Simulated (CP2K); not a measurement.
**BP2H6Cl (SMILES P[B@@H-]([P@@H3+])Cl): a chain of runs**

Aim: a geometry optimisation (singlet BP2H6Cl, PM3), then energy and forces (doublet BP2H6Cl+, PM3) of BClH6P2. 

The results are computed with CP2K 2026.2.

2 further runs of the same task are left out: 1 that didn't finish, 1 set aside as unsound or not needed.

## (1) The system as given

BP2H6Cl: 10 atoms, total charge 0, spin state singlet. SMILES: `P[B@@H-]([P@@H3+])Cl`. The coordinates come from a GFN2-xTB relaxation. This is one conformer, not always the lowest. The run starts from this shape.

Bond lengths: P1–B2 1.974 Å, B2–P3 1.932 Å, B2–Cl4 1.863 Å, P1–H5 1.383 Å, P1–H6 1.387 Å, B2–H7 1.180 Å, P3–H8 1.374 Å, P3–H9 1.377 Å, P3–H10 1.397 Å. Some angles: P1–B2–P3 107.4°, P1–B2–Cl4 110.6°, P3–B2–Cl4 89.5°, P1–B2–H7 118.5°, P3–B2–H7 114.1°, Cl4–B2–H7 113.0°, B2–P1–H5 96.0°, B2–P1–H6 95.6°, B2–P3–H8 110.6°, B2–P3–H9 114.3°.

## (2) A structure relaxation at PM3 (run 1)

molecule.inp reads:

```
&GLOBAL
   PROJECT_NAME molecule
   RUN_TYPE GEO_OPT
   PRINT_LEVEL LOW
&END
&MOTION
   &GEO_OPT
      OPTIMIZER BFGS
      MAX_ITER 100
      MAX_FORCE 4.5E-04
      RMS_FORCE 3.0E-04
   &END
   &PRINT
      &TRAJECTORY
         &EACH
            GEO_OPT 1
         &END
      &END
      &FORCES ON
         &EACH
            GEO_OPT 1
         &END
      &END
      &RESTART OFF
      &END
      &RESTART_HISTORY OFF
      &END
   &END
&END
&FORCE_EVAL
   METHOD Quickstep
   &DFT
      CHARGE 0
      MULTIPLICITY 1
      &QS
         METHOD PM3
         EPS_DEFAULT 1.0E-10
         &SE
            &COULOMB
               CUTOFF [angstrom] 50
               RC_RANGE [angstrom] 0
            &END
            &EXCHANGE
               CUTOFF [angstrom] 50
               RC_RANGE [angstrom] 0
            &END
         &END
      &END
      &POISSON
         PERIODIC NONE
         POISSON_SOLVER ANALYTIC
      &END
      &SCF
         SCF_GUESS ATOMIC
         EPS_SCF 1.0E-07
         MAX_SCF 80
         &DIAGONALIZATION
            ALGORITHM STANDARD
         &END
         &MIXING
            METHOD DIRECT_P_MIXING
            ALPHA 0.4
         &END
      &END
      &PRINT
         &MOMENTS
            PERIODIC F
            REFERENCE COM
            MAX_MOMENT 1
         &END
         &MULLIKEN OFF
         &END
         &HIRSHFELD OFF
         &END
      &END
   &END
   &SUBSYS
      &CELL
         ABC [angstrom] 19.8 19.8 20
         PERIODIC NONE
      &END
      &COORD
         P      8.118650    10.583770     9.326255
         B     10.062170    10.276050     9.172695
         P     10.583890     9.138330    10.644745
         Cl    10.414540     8.880030     7.990635
         H      7.978470    11.231540     8.112365
         H      8.224620    11.780220    10.020255
         H     10.768550    11.206720     9.009715
         H      9.787530     8.019780    10.697145
         H     11.821530     8.554030    10.497075
         H     10.630960     9.432330    12.009365
      &END
   &END
&END
```

Run with:

```sh
$ OMP_NUM_THREADS=1 cp2k.psmp -i molecule.inp > molecule.out 2>&1
```

Log:

```text
CP2K| version string:                                       CP2K version 2026.2
[...]
 GLOBAL| Method name                                                        CP2K
[...]
 GLOBAL| Run type                                                        GEO_OPT
[...]
                             - Atoms:                                         10
[...]
                             - Spherical basis functions:                     22
[...]
 Number of electrons:                                                         26
[...]
     1 P_Mix/Diag. 0.40E+00    0.0     0.89458284       -21.4896512139 -2.15E+01
[...]
  *** SCF run converged in    30 steps ***
[...]
 ENERGY| Total FORCE_EVAL ( QS ) energy [hartree]            -26.123153705311616
[...]
 OPT| Step number                                                              0
[...]
 OPT| Total energy [hartree]                                      -26.1231537053
[...]
 OPT| Step number                                                             42
[...]
 OPT| Total energy [hartree]                                      -26.1743498725
[...]
 OPT| Step number                                                             43
[...]
 OPT| Total energy [hartree]                                      -26.1743504491
[...]
 ***                    GEOMETRY OPTIMIZATION COMPLETED                      ***
[...]
    15 DIIS/Diag.  0.76E-07    0.0     0.00000010       -26.1743504491 -8.53E-14
  *** SCF run converged in    15 steps ***
  Core-core repulsion energy [eV]:                           1457.79210662033006
  Core Hamiltonian energy [eV]:                             -1002.95915197172440
  Two-electron integral energy [eV]:                        -2334.14650383121443
  Electronic energy [eV]:                                   -2170.03240388733138
  Total energy [eV]:                                         -712.24029726700155
  Atomic reference energy [eV]:                               708.91487723725629
  Heat of formation [kcal/mol]:                               -76.68601373291506
[...]
 SE_DIPOLE| Moment [Debye]         -0.98352396       2.55816477      -4.85767938
 SE_DIPOLE| Derivative [a.u.]       0.00000000       0.00000000       0.00000000
 ENERGY| Total FORCE_EVAL ( QS ) energy [hartree]            -26.174350449118919
[...]
```

It took 2.2 s on 1 thread of Arm Neoverse N1, shared host; peak memory 0.14 GiB.

Steps, from the record of the run:

| step | energy from the first frame kept (eV) | largest force (eV/Å) |
| --- | --- | --- |
| 1 | 0.0000 | 1.9763 |
| 3 | -0.5774 | 0.6526 |
| 5 | -0.7057 | 0.1340 |
| 7 | -0.7163 | 0.1403 |
| 9 | -0.7206 | 0.0634 |
| 11 | -0.7241 | 0.1299 |
| 13 | -0.7287 | 0.1369 |
| 15 | -0.7366 | 0.2116 |
| 17 | -0.7494 | 0.1536 |
| 19 | -0.7569 | 0.2607 |
| 21 | -0.7658 | 0.1610 |
| 23 | -0.7710 | 0.1525 |
| 25 | -0.7758 | 0.1387 |
| 27 | -0.7796 | 0.0567 |
| 29 | -0.7824 | 0.0514 |
| 31 | -0.7835 | 0.0233 |
| 33 | -0.7838 | 0.0226 |
| 35 | -0.7844 | 0.0412 |
| 37 | -0.7853 | 0.0409 |
| 39 | -0.7861 | 0.0314 |
| 41 | -0.7863 | 0.0181 |
| 43 | -0.7864 | 0.0051 |
| 44 | -0.7864 | 0.0051 |

After the run. Bond lengths: P1–B2 1.831 Å, B2–P3 1.674 Å, B2–Cl4 1.724 Å, P1–H5 1.340 Å, P1–H6 1.337 Å, B2–H7 1.202 Å, P3–H8 1.233 Å, P3–H9 1.234 Å, P3–H10 1.236 Å. Some angles: P1–B2–P3 111.6°, P1–B2–Cl4 119.9°, P3–B2–Cl4 105.8°, P1–B2–H7 95.1°, P3–B2–H7 107.8°, Cl4–B2–H7 116.1°, B2–P1–H5 99.5°, B2–P1–H6 103.2°, B2–P3–H8 114.3°, B2–P3–H9 113.2°.

## (3) The doublet cation: energy and forces at PM3 (run 2)

calc.inp reads:

```
&GLOBAL
  PROJECT calc
  RUN_TYPE ENERGY_FORCE
  PRINT_LEVEL MEDIUM
&END GLOBAL

&FORCE_EVAL
  METHOD QS
  &DFT
    CHARGE 1
    MULTIPLICITY 2
    SPIN_POLARIZED T
    &QS
      METHOD PM3
      EPS_DEFAULT 1.0E-10
      &SE
        &COULOMB
          CUTOFF [angstrom] 50
          RC_RANGE [angstrom] 0
        &END COULOMB
        &EXCHANGE
          CUTOFF [angstrom] 50
          RC_RANGE [angstrom] 0
        &END EXCHANGE
      &END SE
    &END QS
    &POISSON
      PERIODIC NONE
      POISSON_SOLVER ANALYTIC
    &END POISSON
    &SCF
      SCF_GUESS ATOMIC
      EPS_SCF 1.0E-07
      MAX_SCF 100
      ADDED_MOS 8
      &DIAGONALIZATION
        ALGORITHM STANDARD
      &END DIAGONALIZATION
      &MIXING
        METHOD DIRECT_P_MIXING
        ALPHA 0.4
      &END MIXING
    &END SCF
    &PRINT
      &MOMENTS
        PERIODIC F
        REFERENCE COM
        MAX_MOMENT 1
      &END MOMENTS
      &MO ON
        ENERGIES T
        OCCUPATION_NUMBERS T
        NDIGITS 6
        &EACH
          QS_SCF 0
        &END EACH
        ADD_LAST NUMERIC
      &END MO
      &HIRSHFELD OFF
      &END HIRSHFELD
    &END PRINT
  &END DFT
  &SUBSYS
    &CELL
      ABC 19.8 20.2 19.9
      PERIODIC NONE
    &END CELL
    &COORD
      P      8.595555    10.909730     9.832744
      B     10.269110    10.220541     9.555005
      P     10.648696     9.049971    10.689580
      Cl    10.673853     9.540060     8.023134
      H      7.980219    10.442878     8.738247
      H      8.722135    12.184106     9.448089
      H     10.851598    11.227490     9.855863
      H      9.984005     8.015894    10.592277
      H     11.819781     8.668289    10.621544
      H     10.535606     9.373642    11.876866
    &END COORD
  &END SUBSYS
  &PRINT
    &FORCES ON
    &END FORCES
  &END PRINT
&END FORCE_EVAL
```

Run with:

```sh
$ OMP_NUM_THREADS=1 cp2k.psmp -i calc.inp > calc.out 2>&1
```

Log:

```text
CP2K| version string:                                       CP2K version 2026.2
[...]
 GLOBAL| Method name                                                        CP2K
[...]
 GLOBAL| Run type                                                   ENERGY_FORCE
[...]
                             - Atoms:                                         10
[...]
                             - Spherical basis functions:                     22
[...]
 Number of electrons:                                                         13
[...]
     1 P_Mix/Diag. 0.40E+00    0.0     0.44558897       -20.7819162834 -2.08E+01
[...]
    39 DIIS/Diag.  0.52E-07    0.0     0.00000010       -25.8863004085 -9.24E-14
  *** SCF run converged in    39 steps ***
  Core-core repulsion energy [eV]:                           1457.79197531154023
  Core Hamiltonian energy [eV]:                              -965.88447977468604
  Two-electron integral energy [eV]:                        -2392.61910515684895
  Electronic energy [eV]:                                   -2162.19403235311029
  Total energy [eV]:                                         -704.40205704157040
  Atomic reference energy [eV]:                               708.91487723725629
  Heat of formation [kcal/mol]:                               104.06811422467079
[...]
 SE_DIPOLE| Moment [Debye]          3.30155215      -0.04803301      -6.33389558
 SE_DIPOLE| Derivative [a.u.]       0.00000000       0.00000000       0.00000000
 ENERGY| Total FORCE_EVAL ( QS ) energy [hartree]            -25.886300408490790
 FORCES| Atomic forces [hartree/bohr]
 FORCES|   Atom     x               y               z               |f|
 FORCES|      1  2.98825125E-02  1.07499312E-02 -6.33124572E-02   7.08307335E-02
 FORCES|      2 -2.62892956E-02  6.43693227E-04  8.57485186E-03   2.76598895E-02
 FORCES|      3  2.70237563E-02 -2.74616285E-02  2.12966028E-02   4.40223777E-02
 FORCES|      4 -9.99898687E-03  9.76391564E-03  1.17889617E-02   1.82836924E-02
 FORCES|      5 -4.16280967E-03 -2.65572935E-04  1.85977123E-02   1.90597591E-02
 FORCES|      6 -8.60203586E-03 -9.18201916E-03  1.73445310E-02   2.14274883E-02
 FORCES|      7  2.91081218E-03 -6.98835098E-04 -3.18225739E-04   3.01039294E-03
 FORCES|      8 -1.82661762E-03  7.76842315E-03 -3.49900140E-03   8.71366404E-03
 FORCES|      9 -4.86209348E-03  4.56688497E-03 -3.50703522E-03   7.53629135E-03
 FORCES|     10 -4.07524187E-03  4.11520760E-03 -6.96594015E-03   9.05907567E-03
 FORCES| Sum     6.73072709E-16 -7.38992201E-16 -1.82839854E-15
 FORCES| Total atomic force                                       2.08378924E-15
[...]
```

It took 0.58 s on 1 thread of Arm Neoverse N1, shared host; peak memory 0.14 GiB.

## (4) Outcome

| quantity | value |
| --- | --- |
| run 1, PM3: total energy at the end | -26.17435 Eh |
| run 1, PM3: dipole moment | 5.58 D |
| run 1, PM3: heat of formation | -76.7 kcal/mol |
| doublet cation: total energy | -25.88630 Eh |
| doublet cation: HOMO energy (highest over α and β) | -13.41 eV |
| doublet cation: LUMO energy (lowest over α and β) | -7.63 eV |
| doublet cation: heat of formation at this unrelaxed shape | 104.1 kcal/mol |
| doublet cation: largest force on an atom | 3.642 eV/Å |

The optimisation (run 1, PM3) took 43 steps.
